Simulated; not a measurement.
**TaCdO3: one candidate of a structure search**

The task: take a trial cell of TaCdO3 to zero force and stress.

Computed with an electronic-structure code (DFT PBE, scalar-relativistic, plane waves, PAW, unless a step's input says otherwise).

## Step 1: Starting point

The structure is hexagonal, space group P6/mmm (No. 191). The conventional cell has a = 3.184 Å, b = 3.184 Å, c = 7.579 Å, α = 90.00°, β = 90.00°, γ = 120.00°. Around Ta (site symmetry 6/mmm) lie 6 O at 1.59 Å. Around Cd (site symmetry 6/mmm) lie 6 Cd at 3.18 Å. O (site symmetry mmm) has 2 Ta at 1.59 Å and 4 O at 1.59 Å as nearest neighbours.

Coordinates:

```cif
data_structure
_symmetry_space_group_name_H-M 'P 1'
_symmetry_Int_Tables_number 1
_cell_length_a 3.1843
_cell_length_b 3.1843
_cell_length_c 7.5791
_cell_angle_alpha 90.000
_cell_angle_beta 90.000
_cell_angle_gamma 120.000
_cell_volume 66.55
loop_
_atom_site_label
_atom_site_type_symbol
_atom_site_fract_x
_atom_site_fract_y
_atom_site_fract_z
_atom_site_occupancy
Ta1 Ta 0.00000 0.00000 0.00000 1
Cd1 Cd 0.00000 0.00000 0.50000 1
O1 O 0.50000 0.00000 0.00000 1
O2 O 0.00000 0.50000 0.00000 1
O3 O 0.50000 0.50000 0.00000 1
```

A structure generator made this guess: random cell by space group and Wyckoff sites (P6/mmm, No. 191). Its size is a rough estimate.

## Step 2: Probe: one point on a coarse mesh

Contents of input.yaml:

```yaml
crystal:
  lattice:
    - [3.18430491, 0.0, 0.0]
    - [-1.59215246, 2.75768895, 0.0]
    - [0.0, 0.0, 7.57905739]
  atoms:
    - { symbol: Ta, position: [0.0, 0.0, 0.0] }
    - { symbol: Cd, position: [0.0, 0.0, 0.5] }
    - { symbol: O, position: [0.5, 0.0, 0.0] }
    - { symbol: O, position: [0.0, 0.5, 0.0] }
    - { symbol: O, position: [0.5, 0.5, 0.0] }
basis:
  ecutwfc: 420
kpoints:
  mp_grid: { grid: [6, 6, 2] }
hamiltonian:
  xc: pbe
scf:
  occupations: { method: gaussian, width: 0.1 }
  lower_state_search: "off"
output:
  forces: true
  stress: true
  eigenvalues: true
```

Command:

```console
$ dft run input.yaml --threads 1 --pin off --max-ram 2048MiB --backend cpu --events-out ev --progress --plain --runs-dir out
```

Further runs follow: spin check on a coarse mesh; rough relaxation on the coarse mesh; another rough relaxation; relaxation on the finer mesh.

What does the calculation give? Wanted: conventional cell; volume; energy over the elements; gap on the mesh.

The runs gave:

| quantity | value |
| --- | --- |
| symmetry at the end (tolerance 0.05 Å) | space group P6/mmm (No. 191) |
| conventional cell | a = 4.180 Å, b = 4.180 Å, c = 5.958 Å, α = 90.00°, β = 90.00°, γ = 120.00° |
| volume | 18.03 Å³/atom |
| energy over the elements (uncorrected; H, N, O, F and Cl as molecules) | -0.63 eV/atom |
| gap on the mesh | none (metal) |

What this shows: The space group P6/mmm (No. 191) is kept, and the volume per atom grows by 35.4 % from the first guess. It lies below the elements, which doesn't yet make it stable: competing phases were not computed in this session. No finished test with a distortion of lower symmetry is shown, so the end may be a saddle point. Spin-orbit coupling is left out for Ta. Some metallic runs here have no spin polarisation while others do, so their energies compare only roughly. Other magnetic orders were not searched.

Wall time of the runs with 5 atoms in the input, where recorded: PBE single point (3 runs), 1.8 to 17 s each; PBE cell relaxation (3 runs), 9.1 to 54 s each. They ran on one thread of Arm Neoverse V2. Each time covers all that its run computed. The hosts were shared, so the times are rough. The program was a development build.
